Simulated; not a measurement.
# CdGaC2N2: what a guessed cell relaxes into, part 4 of 4

Where does this trial cell of CdGaC2N2 go when cell and atoms are let free?

DFT PBE, scalar-relativistic, plane waves, PAW.

### Step 7. Relaxation on the finer mesh

The end of the coarse run is made exact in the group found at a tolerance of 0.06 Å and reduced to its primitive cell.

The input, input.yaml:

```yaml
crystal:
  lattice:
    - [3.1868425817, 0.0, 0.0]
    - [-1.5934212909, 2.7598866337, 0.0]
    - [0.0, 0.0, 10.9792478462]
  atoms:
    - { symbol: Cd, position: [0.0, 0.0, 0.5] }
    - { symbol: Ga, position: [0.0, 0.0, 0.0] }
    - { symbol: C, position: [0.0, 0.0, 0.824173592] }
    - { symbol: C, position: [0.0, 0.0, 0.175826408] }
    - { symbol: "N", position: [0.0, 0.0, 0.7179045238] }
    - { symbol: "N", position: [0.0, 0.0, 0.2820954762] }
basis:
  ecutwfc: 420
kpoints:
  mp_grid: { grid: [12, 12, 4] }
hamiltonian:
  xc: pbe
scf:
  occupations: { method: gaussian, width: 0.1 }
output:
  forces: true
  stress: true
  eigenvalues: true
relax:
  adjacent_minimum: "off"
  f_tol: 0.01
  max_steps: 80
  cell: { stress_tol: 0.05 }
```

Command:

```bash
$ dft run input.yaml --threads 1 --pin off --max-ram 2560MiB --backend cpu --events-out ev --progress --plain --runs-dir out
```

Standard output:

```text
Warning: RAYON_NUM_THREADS=1 ignored (pool sized by the plan → 1); use --threads N
Engine: dft, x86_64-unknown-linux-gnu
Pseudopotentials: kind: paw
Pseudopotential: Cd, paw, valence charge 20, recommended cutoff 420 eV (normal), Cd.paw
Pseudopotential: Ga, paw, valence charge 13, recommended cutoff 420 eV (normal), Ga.paw
Pseudopotential: C, paw, valence charge 4, recommended cutoff 420 eV (normal), C.paw
Pseudopotential: N, paw, valence charge 5, recommended cutoff 420 eV (normal), N.paw
Functional definition: PBE
  parameter kappa = 0.804
  parameter beta = 0.06672455060314922
  exchange = pbe_x(kappa = kappa, mu = beta*pi^2/3)
  correlation = pbe_c(beta = beta)
Crystal: 6 atoms, lattice volume = 96.566 Å³
Basis set: ecut = 420 eV, 1921 PW (Γ), exchange–correlation on 48×48×150 points (8 copies of the dense FFT grid, shifted against one another)
Bands: 32, of which v1, the nominal top of the filled ones, is band 26 counted from 1 (25 counted from 0)
Symmetry: 24 space group operations
Space group: P6/mmm (ITA 191), of the structure as read, at distance tolerance 4.6e-5 Å
k-points: 57 of 576
Non-local potential: Cd, projectors of the file, l = 0: 3, l = 1: 2, l = 2: 2, l = 3: 1
Non-local potential: Ga, projectors of the file, l = 0: 2, l = 1: 2, l = 2: 3, l = 3: 1
Non-local potential: C, projectors of the file, l = 0: 2, l = 1: 2, l = 2: 1
Non-local potential: N, projectors of the file, l = 0: 2, l = 1: 2, l = 2: 1
PAW form: soft (Blöchl's): semilocal exchange-correlation on the pseudo side does not see the compensation charge
PAW one-centre angular grid: Cd, 590 points (default); XC on 64 Gauss nodes
PAW one-centre angular grid: Ga, 590 points (default); XC on 64 Gauss nodes
PAW one-centre angular grid: C, 110 points (default); XC on 64 Gauss nodes
PAW one-centre angular grid: N, 110 points (default); XC on 64 Gauss nodes
Initial density: superposition of atomic densities (neutral atoms: chi_scale 0, normalization atom), corrected by the library's trained network
Initial wavefunctions: pseudopotential atomic-orbital guess
Functional: x = pbe(κ = 0.804, μ = 0.2195149727645171), c = pbe(β = 0.06672455060314922)
SCF iter   1: F=—  HF=-13303.883632 eV  |F-HF|=—  |Δ(HF+E_count)|=         —  Δρ=2.63e-2  dr2=7.24e0  ethr=1.77e-3  ⟨swp⟩=6.4  Hψ=7970  notcnv=0
preconditioner: auto → LDOS  [metal: Δε(μ)=0.061 eV  Ē_g=13.030 eV  σ=0.100 eV  W_gap=0.32  n_scr=26 (ndim 8)  ℏωp=24.8 eV  f_vac=0.024  D(μ)=1.37/eV (n_scr^D=4)  β→1.0]
SCF iter   2: F=—  HF=-13303.938911 eV  |F-HF|=—  |Δ(HF+E_count)|=   5.53e-2  Δρ=4.04e-2  dr2=6.09e0  ethr=1.77e-3  ⟨swp⟩=3.0  Hψ=4024  notcnv=0  defer=83
SCF iter   3: F=—  HF=-13303.454369 eV  |F-HF|=—  |Δ(HF+E_count)|=   4.85e-1  Δρ=1.41e-2  dr2=1.33e0  ethr=1.77e-3  ⟨swp⟩=2.0  Hψ=2860  notcnv=0  defer=85
SCF iter   4: F=—  HF=-13303.351225 eV  |F-HF|=—  |Δ(HF+E_count)|=   1.03e-1  Δρ=1.69e-3  dr2=5.46e-3  ethr=1.77e-3  ⟨swp⟩=2.0  Hψ=2195  notcnv=0  defer=85
SCF iter   5: F=—  HF=-13303.350877 eV  |F-HF|=—  |Δ(HF+E_count)|=   3.48e-4  Δρ=6.30e-4  dr2=3.08e-4  ethr=1.07e-5  ⟨swp⟩=2.0  Hψ=3295  notcnv=0  defer=78
SCF iter   6: F=—  HF=-13303.350819 eV  |F-HF|=—  |Δ(HF+E_count)|=   5.84e-5  Δρ=3.40e-4  dr2=1.94e-4  ethr=6.04e-7  ⟨swp⟩=2.0  Hψ=2974  notcnv=0  defer=78
SCF iter   7: F=—  HF=-13303.350786 eV  |F-HF|=—  |Δ(HF+E_count)|=   3.25e-5  Δρ=9.16e-5  dr2=6.36e-6  ethr=3.80e-7  ⟨swp⟩=2.0  Hψ=2685  notcnv=0  defer=78
SCF iter   8: F=—  HF=-13303.350839 eV  |F-HF|=—  |Δ(HF+E_count)|=   5.28e-5  Δρ=2.43e-5  dr2=4.80e-7  ethr=1.25e-8  ⟨swp⟩=2.0  Hψ=2961  notcnv=0  defer=78
SCF iter   9: F=-13303.350839 eV  HF=-13303.350839 eV  |F-HF|=6.70e-9  |Δ(HF+E_count)|=   4.01e-7  Δρ=6.70e-6  dr2=4.95e-8  ethr=1.96e-10  ⟨swp⟩=10.4  Hψ=8138  notcnv=0
SCF 1 converged in 9 iterations: F = -13303.350839 eV  dr2 = 4.95e-8
relax step   1: F+E_penalty+E_count = -13303.35083930 eV  Δ(F+E_penalty+E_count) = +0.000e0 eV  max|allowed force component| = 2.894e-1 eV/Å  Δτ_max = 0.0000 Å  P = +0.505 GPa  Ω = 96.566 Å³  (9 SCF iters, dr2 threshold 1.00e-7 eV, accepted)
Crystal: 6 atoms, lattice volume = 97.160 Å³
Initial density: handed on by an earlier stage of this run
Initial wavefunctions: those handed on with the density
iter 1 solved again at ethr=1.62e-4 eV; its pass at ethr=3.10e-3 eV (dr2=8.27e-2 eV) is discarded
SCF iter   1: F=—  HF=-13303.370123 eV  |F-HF|=—  |Δ(HF+E_count)|=         —  Δρ=7.15e-3  dr2=8.41e-2  ethr=1.62e-4  ⟨swp⟩=1.0  Hψ=8369  notcnv=0
preconditioner: auto → LDOS  [metal: Δε(μ)=0.025 eV  Ē_g=12.987 eV  σ=0.100 eV  W_gap=0.14  n_scr=26 (ndim 8)  ℏωp=24.7 eV  f_vac=0.020  D(μ)=2.63/eV (n_scr^D=6)  β→1.0]
SCF iter   2: F=—  HF=-13303.363490 eV  |F-HF|=—  |Δ(HF+E_count)|=   6.63e-3  Δρ=2.03e-3  dr2=5.15e-3  ethr=1.62e-4  ⟨swp⟩=2.0  Hψ=1938  notcnv=0
SCF iter   3: F=—  HF=-13303.362941 eV  |F-HF|=—  |Δ(HF+E_count)|=   5.49e-4  Δρ=1.33e-3  dr2=1.65e-3  ethr=1.01e-5  ⟨swp⟩=2.0  Hψ=3032  notcnv=0
SCF iter   4: F=—  HF=-13303.362634 eV  |F-HF|=—  |Δ(HF+E_count)|=   3.06e-4  Δρ=2.44e-4  dr2=3.04e-4  ethr=3.24e-6  ⟨swp⟩=2.0  Hψ=2959  notcnv=0
SCF iter   5: F=—  HF=-13303.362539 eV  |F-HF|=—  |Δ(HF+E_count)|=   9.57e-5  Δρ=7.43e-5  dr2=1.73e-5  ethr=5.96e-7  ⟨swp⟩=1.2  Hψ=1837  notcnv=0
SCF iter   6: F=—  HF=-13303.362537 eV  |F-HF|=—  |Δ(HF+E_count)|=   1.44e-6  Δρ=3.45e-5  dr2=2.11e-6  ethr=3.39e-8  ⟨swp⟩=1.8  Hψ=1912  notcnv=0
SCF iter   7: F=-13303.362537 eV  HF=-13303.362537 eV  |F-HF|=4.01e-7  |Δ(HF+E_count)|=   2.84e-7  Δρ=1.65e-5  dr2=3.41e-7  ethr=1.18e-9  ⟨swp⟩=6.1  Hψ=7599  notcnv=0
SCF 2 converged in 7 iterations: F = -13303.362537 eV  dr2 = 3.41e-7
relax step   2: F+E_penalty+E_count = -13303.36253660 eV  Δ(F+E_penalty+E_count) = -1.170e-2 eV  max|allowed force component| = 9.451e-2 eV/Å  Δτ_max = 0.0274 Å  P = +0.063 GPa  Ω = 97.160 Å³  energy of the carried Pulay correction = -1.189e-3 eV  (7 SCF iters, dr2 threshold 6.00e-7 eV, accepted)
Crystal: 6 atoms, lattice volume = 97.618 Å³
Basis set: ecut = 420 eV, 1945 PW (Γ), exchange–correlation on 48×48×150 points (8 copies of the dense FFT grid, shifted against one another)
iter 1 solved again at ethr=5.58e-5 eV; its pass at ethr=3.10e-3 eV (dr2=2.85e-2 eV) is discarded
SCF iter   1: F=—  HF=-13303.365914 eV  |F-HF|=—  |Δ(HF+E_count)|=         —  Δρ=3.79e-3  dr2=2.89e-2  ethr=5.58e-5  ⟨swp⟩=1.0  Hψ=7156  notcnv=0
preconditioner: auto → LDOS  [metal: Δε(μ)=0.003 eV  Ē_g=12.978 eV  σ=0.100 eV  W_gap=0.02  n_scr=26 (ndim 8)  ℏωp=24.6 eV  f_vac=0.021  D(μ)=2.63/eV (n_scr^D=6)  β→1.0]
SCF iter   2: F=—  HF=-13303.363750 eV  |F-HF|=—  |Δ(HF+E_count)|=   2.16e-3  Δρ=1.00e-3  dr2=1.48e-3  ethr=5.58e-5  ⟨swp⟩=1.0  Hψ=1824  notcnv=0
SCF iter   3: F=—  HF=-13303.363603 eV  |F-HF|=—  |Δ(HF+E_count)|=   1.47e-4  Δρ=6.38e-4  dr2=3.52e-4  ethr=2.89e-6  ⟨swp⟩=2.0  Hψ=3007  notcnv=0
SCF iter   4: F=—  HF=-13303.363416 eV  |F-HF|=—  |Δ(HF+E_count)|=   1.87e-4  Δρ=1.49e-4  dr2=8.68e-5  ethr=6.90e-7  ⟨swp⟩=2.0  Hψ=2991  notcnv=0
SCF iter   5: F=—  HF=-13303.363411 eV  |F-HF|=—  |Δ(HF+E_count)|=   5.37e-6  Δρ=4.33e-5  dr2=5.94e-6  ethr=1.70e-7  ⟨swp⟩=1.1  Hψ=1829  notcnv=0
SCF iter   6: F=-13303.363410 eV  HF=-13303.363411 eV  |F-HF|=3.81e-7  |Δ(HF+E_count)|=   4.87e-7  Δρ=1.96e-5  dr2=4.90e-7  ethr=1.09e-9  ⟨swp⟩=4.3  Hψ=7055  notcnv=0
SCF 3 converged in 6 iterations: F = -13303.363410 eV  dr2 = 4.90e-7
relax step   3: F+E_penalty+E_count = -13303.36341018 eV  Δ(F+E_penalty+E_count) = -8.736e-4 eV  max|allowed force component| = 7.859e-2 eV/Å  Δτ_max = 0.0139 Å  P = -0.104 GPa  Ω = 97.618 Å³  energy of the carried Pulay correction = -2.101e-3 eV  (6 SCF iters, dr2 threshold 5.58e-7 eV, accepted)
[... 10 lines left out ...]
relax step   4: F+E_penalty+E_count = -13303.36429918 eV  Δ(F+E_penalty+E_count) = -8.890e-4 eV  max|allowed force component| = 3.999e-2 eV/Å  Δτ_max = 0.0088 Å  P = -0.016 GPa  Ω = 97.531 Å³  energy of the carried Pulay correction = -1.929e-3 eV  (6 SCF iters, dr2 threshold 3.86e-7 eV, accepted)
[... 13 lines left out ...]
relax step   5: F+E_penalty+E_count = -13303.36380128 eV  Δ(F+E_penalty+E_count) = +4.979e-4 eV  max|allowed force component| = 8.896e-3 eV/Å  Δτ_max = 0.0071 Å  P = -0.021 GPa  Ω = 97.899 Å³  energy of the carried Pulay correction = -2.657e-3 eV  (8 SCF iters, dr2 threshold 1.00e-7 eV, accepted)
[... 11 lines left out ...]
relax step   6: F+E_penalty+E_count = -13303.36654255 eV  Δ(F+E_penalty+E_count) = -2.741e-3 eV  max|allowed force component| = 8.460e-3 eV/Å  Δτ_max = 0.0000 Å  P = +0.021 GPa  Ω = 97.899 Å³  stress off target by 8.13e-2 GPa  SCF on the basis re-selected at this cell (its energy is not comparable with the rows above)  (7 SCF iters)
[... 11 lines left out ...]
relax step   7: F+E_penalty+E_count = -13303.36659906 eV  Δ(F+E_penalty+E_count) = -5.651e-5 eV  max|allowed force component| = 6.283e-4 eV/Å  Δτ_max = 0.0010 Å  P = -0.003 GPa  Ω = 97.877 Å³  energy of the carried Pulay correction = +4.826e-5 eV  (6 SCF iters, dr2 threshold 1.65e-8 eV, accepted)
iter 1 solved again at ethr=1.86e-7 eV; its pass at ethr=3.10e-3 eV (dr2=9.46e-5 eV) is discarded
SCF iter   1: F=—  HF=-13303.366654 eV  |F-HF|=—  |Δ(HF+E_count)|=         —  Δρ=6.08e-6  dr2=1.80e-8  ethr=1.86e-7  ⟨swp⟩=3.6  Hψ=12397  notcnv=0
eigensolver tolerance schedule: the retry pair's looser diagonalisation over-reported the residual by 5267.01 of it (diagonalisation noise at 0.46 of the residual, at the tolerance the schedule requests for it); recorded, not acted on — ethr = c·dr2/N_el stays at c = 1.0e-1
preconditioner: auto → LDOS  [metal: Δε(μ)=0.014 eV  Ē_g=12.982 eV  σ=0.100 eV  W_gap=0.08  n_scr=26 (ndim 8)  ℏωp=24.6 eV  f_vac=0.022  D(μ)=2.37/eV (n_scr^D=6)  β→1.0]
SCF iter   2: F=—  HF=-13303.366538 eV  |F-HF|=—  |Δ(HF+E_count)|=   1.16e-4  Δρ=5.95e-6  dr2=2.52e-8  ethr=3.52e-11  ⟨swp⟩=3.1  Hψ=4080  notcnv=0
SCF iter   3: F=—  HF=-13303.366538 eV  |F-HF|=—  |Δ(HF+E_count)|=   3.31e-9  Δρ=2.58e-6  dr2=4.26e-9  ethr=3.52e-11  ⟨swp⟩=2.1  Hψ=2847  notcnv=0
SCF iter   4: F=—  HF=-13303.366538 eV  |F-HF|=—  |Δ(HF+E_count)|=   3.25e-9  Δρ=1.40e-6  dr2=1.93e-9  ethr=8.35e-12  ⟨swp⟩=2.2  Hψ=2841  notcnv=0
SCF iter   5: F=—  HF=-13303.366538 eV  |F-HF|=—  |Δ(HF+E_count)|=  2.36e-11  Δρ=8.18e-7  dr2=4.41e-10  ethr=3.79e-12  ⟨swp⟩=2.0  Hψ=2940  notcnv=0
SCF iter   6: F=—  HF=-13303.366538 eV  |F-HF|=—  |Δ(HF+E_count)|=  2.84e-10  Δρ=4.92e-7  dr2=1.57e-10  ethr=1.00e-12  ⟨swp⟩=2.0  Hψ=2602  notcnv=0
SCF iter   7: F=-13303.366538 eV  HF=-13303.366538 eV  |F-HF|=5.46e-12  |Δ(HF+E_count)|=  1.18e-10  Δρ=1.16e-7  dr2=8.16e-12  ethr=1.00e-12  ⟨swp⟩=2.9  Hψ=6533  notcnv=0
SCF 8 converged in 7 iterations: F = -13303.366538 eV  dr2 = 8.16e-12
relax step   8: F+E_penalty+E_count = -13303.36653785 eV  Δ(F+E_penalty+E_count) = +6.121e-5 eV  max|allowed force component| = 6.098e-4 eV/Å  Δτ_max = 0.0000 Å  P = -0.003 GPa  Ω = 97.877 Å³  stress off target by 4.43e-3 GPa  SCF on the basis re-selected at this cell (its energy is not comparable with the rows above)  (7 SCF iters)
basis re-selected at this cell: Δ(F+E_penalty+E_count) = +6.121e-5 eV, ΔP = -0.000 GPa vs the last step (what re-selecting the basis moved, of the pressure what is left beyond the Pulay correction that the steps carried, after the strain that the cell walked since its last selection, with what the two solves' SCF thresholds leave and, on support functions, any second-order correction that the steps lacked; it is no measure of the basis error at this ecutwfc). This SCF's stress stands 4.43e-3 GPa from its target on what of the cell is left free (relax.cell.stress_tol is 5.00e-2 GPa) and its largest allowed force component is 6.10e-4 eV/Å (relax.f_tol is 1.00e-2 eV/Å): within both
SCF converged after 7 iterations
Free energy (F): -13303.366538 eV
Harris-Foulkes:  -13303.366538 eV  (|F-HF|=5.46e-12)
Internal energy: -13303.354681 eV  (E = F + TS)
E sigma→0 (E₀):  -13303.360610 eV
Entropy (-TS):   -0.011856 eV (-1.976 meV/atom)
Fermi energy:    5.796650 eV
--- Per-component energies (eV) ---
  E_band       = -679.948175
  E_kinetic    = 1046.503091
  E_local      = -7085.191522  (includes V_loc(G=0)·N_el)
  E_nonlocal   = 610.666451
  E_hartree    = 3146.763551
  E_xc         = -453.134227
  E_vxc        = -539.054723  (∫ρ·V_xc dr)
  E_paw        = -6527.026274  (= ΣΔE_a)
  E_vpaw       = -1006.398712  (= ΣTr[D̂ρ^β])
  E_aug_tail   = 0.000068  (compensation charges beyond the density's cutoff)
  E_ewald      = -4041.935819
  E_smearing   = -0.011856  (= −TS)
  E_closure    = -0.000000  (closes the sum)
  Σ components = -13303.366538   (vs F -13303.366538, Δ=0.00e0)
--- Forces (eV/Å), atoms counted from 1 ---
  atom   1  Cd    -0.00000000     0.00000000     0.00000000
  atom   2  Ga     0.00000000    -0.00000000     0.00000000
  atom   3  C     -0.00000000    -0.00000000     0.00060975
  atom   4  C      0.00000000    -0.00000000    -0.00060975
  atom   5  N     -0.00000000     0.00000000    -0.00002703
  atom   6  N      0.00000000     0.00000000     0.00002703
  max |Σ_I F_I| component: 2.89e-19 eV/Å
--- Stress (GPa, compression-positive) ---
       -0.002428       0.000000       0.000000
        0.000000      -0.002428      -0.000000
        0.000000      -0.000000      -0.004427
  P = ⅓ Tr σ = -0.0031 GPa (-0.031 kbar)
--- Band table (eV; the first three rows and the last of 57) ---
  k-point 0: bands = ["-96.4616", "-57.5615", "-57.5615", "-57.4272", "-12.2810", "-12.2423", "-9.5986", "-9.3236", "-9.3236", "-9.2060", "-9.2060", "-4.5036", "-2.8883", "-2.5952", "-2.5952", "-2.4587", "-2.0670", "-2.0670", "-1.2070", "0.4134", "3.0132", "3.0132", "3.0894", "3.0894", "3.4003", "6.0110", "10.4280", "10.7358", "10.7358", "11.4967", "11.4967", "13.9029"]
  k-point 1: bands = ["-96.4616", "-57.5615", "-57.5615", "-57.4272", "-12.2779", "-12.2453", "-9.5983", "-9.3236", "-9.3236", "-9.2060", "-9.2060", "-4.4890", "-2.9925", "-2.5952", "-2.5952", "-2.4172", "-2.0670", "-2.0670", "-0.9976", "0.1686", "3.0209", "3.0209", "3.0821", "3.0821", "3.5726", "5.8919", "10.4863", "10.7539", "10.7539", "11.4740", "11.4740", "13.9108"]
  k-point 2: bands = ["-96.4616", "-57.5615", "-57.5615", "-57.4272", "-12.2740", "-12.2493", "-9.5981", "-9.3236", "-9.3236", "-9.2060", "-9.2060", "-4.4736", "-3.0782", "-2.5952", "-2.5952", "-2.3918", "-2.0670", "-2.0670", "-0.6561", "-0.2041", "3.0304", "3.0304", "3.0724", "3.0724", "3.7499", "5.7602", "10.5443", "10.7729", "10.7729", "11.4490", "11.4490", "13.9234"]
  k-point 56: bands = ["-96.4601", "-57.5766", "-57.5766", "-57.4248", "-11.7988", "-11.7788", "-9.5446", "-9.2768", "-9.2768", "-9.2598", "-9.2598", "-2.5665", "-2.4283", "-2.4283", "-2.3938", "-2.3938", "-1.9445", "-0.9239", "0.9534", "1.2058", "1.2058", "1.3839", "1.3839", "1.6480", "5.6292", "5.6292", "7.8948", "7.8948", "9.0215", "9.6712", "9.7482", "9.7482"]
--- Relaxed structure (6 steps of the walk, 6 accepted, 2 SCFs on fresh bases) ---
  F+E_penalty+E_count = -13303.36653785 eV   max|allowed force component| = 6.098e-4 eV/Å   (the final SCF, on the basis selected at the relaxed cell)
  cell:  # Å, volume = 97.8768 Å³
    - [3.186732100387369, 2.886646634443605e-11, 7.2704839933522e-30]
    - [-1.593366050218684, 2.759790953976371, 6.949869084501888e-19]
    - [3.9944502823271075e-33, 2.7647633872800953e-18, 11.12904512276072]
  atoms:
    - { symbol: Cd, position: [0.0, 0.0, 0.5000000000000001] }
    - { symbol: Ga, position: [-6.049735838009846e-36, -1.1539626262137058e-35, -7.570843442248298e-20] }
    - { symbol: C, position: [1.305951072884661e-19, 2.611902145728341e-19, 0.8277218613263809] }
    - { symbol: C, position: [-1.30595107288466e-19, -2.61190214572834e-19, 0.172278138673619] }
    - { symbol: N, position: [1.8821358143275827e-19, 3.764271628596105e-19, 0.7230182871841907] }
    - { symbol: N, position: [-1.882135814327583e-19, -3.7642716285961064e-19, 0.27698171281580963] }
```

Wall time 59 s (1 thread of Intel Xeon at 2.80GHz (Skylake/Cascade Lake), shared host); peak memory 0.55 GiB.

Relaxation path:

```
step  energy from step 1 (eV/cell)  largest force component (eV/Å)  pressure (GPa)  volume (Å³)
   1                        0.0000                          0.2894            0.50        96.57
   2                       -0.0117                          0.0945            0.06        97.16
   3                       -0.0126                          0.0786           -0.10        97.62
   4                       -0.0135                          0.0400           -0.02        97.53
   5                       -0.0130                          0.0089           -0.02        97.90
   6                       -0.0157                          0.0085            0.02        97.90
   7                       -0.0158                          0.0006            0.00        97.88
   8                       -0.0157                          0.0006            0.00        97.88
```

Step 1 is the start. Steps 6, 8 each repeat the geometry before them on a plane-wave basis chosen anew, so the energy can jump there without any move.

|  | before | after | change |
| --- | --- | --- | --- |
| a (Å) | 3.187 | 3.187 | 0.0 % |
| b (Å) | 3.187 | 3.187 | 0.0 % |
| c (Å) | 10.979 | 11.129 | +1.4 % |
| volume (Å³/atom) | 16.09 | 16.31 | +1.4 % |
| shortest distance (Å) | 1.167 | 1.165 | -0.1 % |
| space group (0.01 Å) | P6/mmm | P6/mmm | same |

Forces and stress were held to the start's 24 operations: a distortion of lower symmetry was not tested.

### Step 8. Outcome

What follows sums up all 4 parts. Changes of volume or cell count from the first structure of part 1.

| quantity | value |
| --- | --- |
| symmetry at the end (tolerance 0.05 Å) | space group P6/mmm (No. 191) |
| conventional cell | a = 3.187 Å, b = 3.187 Å, c = 11.129 Å, α = 90.00°, β = 90.00°, γ = 120.00° |
| volume | 16.31 Å³/atom |
| energy over the elements (uncorrected; H, N, O, F and Cl as molecules) | +0.67 eV/atom |
| gap on the mesh | none (metal) |

What this shows: The symmetry goes from space group P-1 (No. 2) to space group P6/mmm (No. 191), and the volume per atom shrinks by 37.4 % from the first guess. The formation energy is positive, so the separate elements lie lower. No finished test with a distortion of lower symmetry is shown, so the end may be a saddle point. Some metallic runs here have no spin polarisation while others do; where cell and settings agree, the difference is what magnetism gains. Other magnetic orders were not searched.
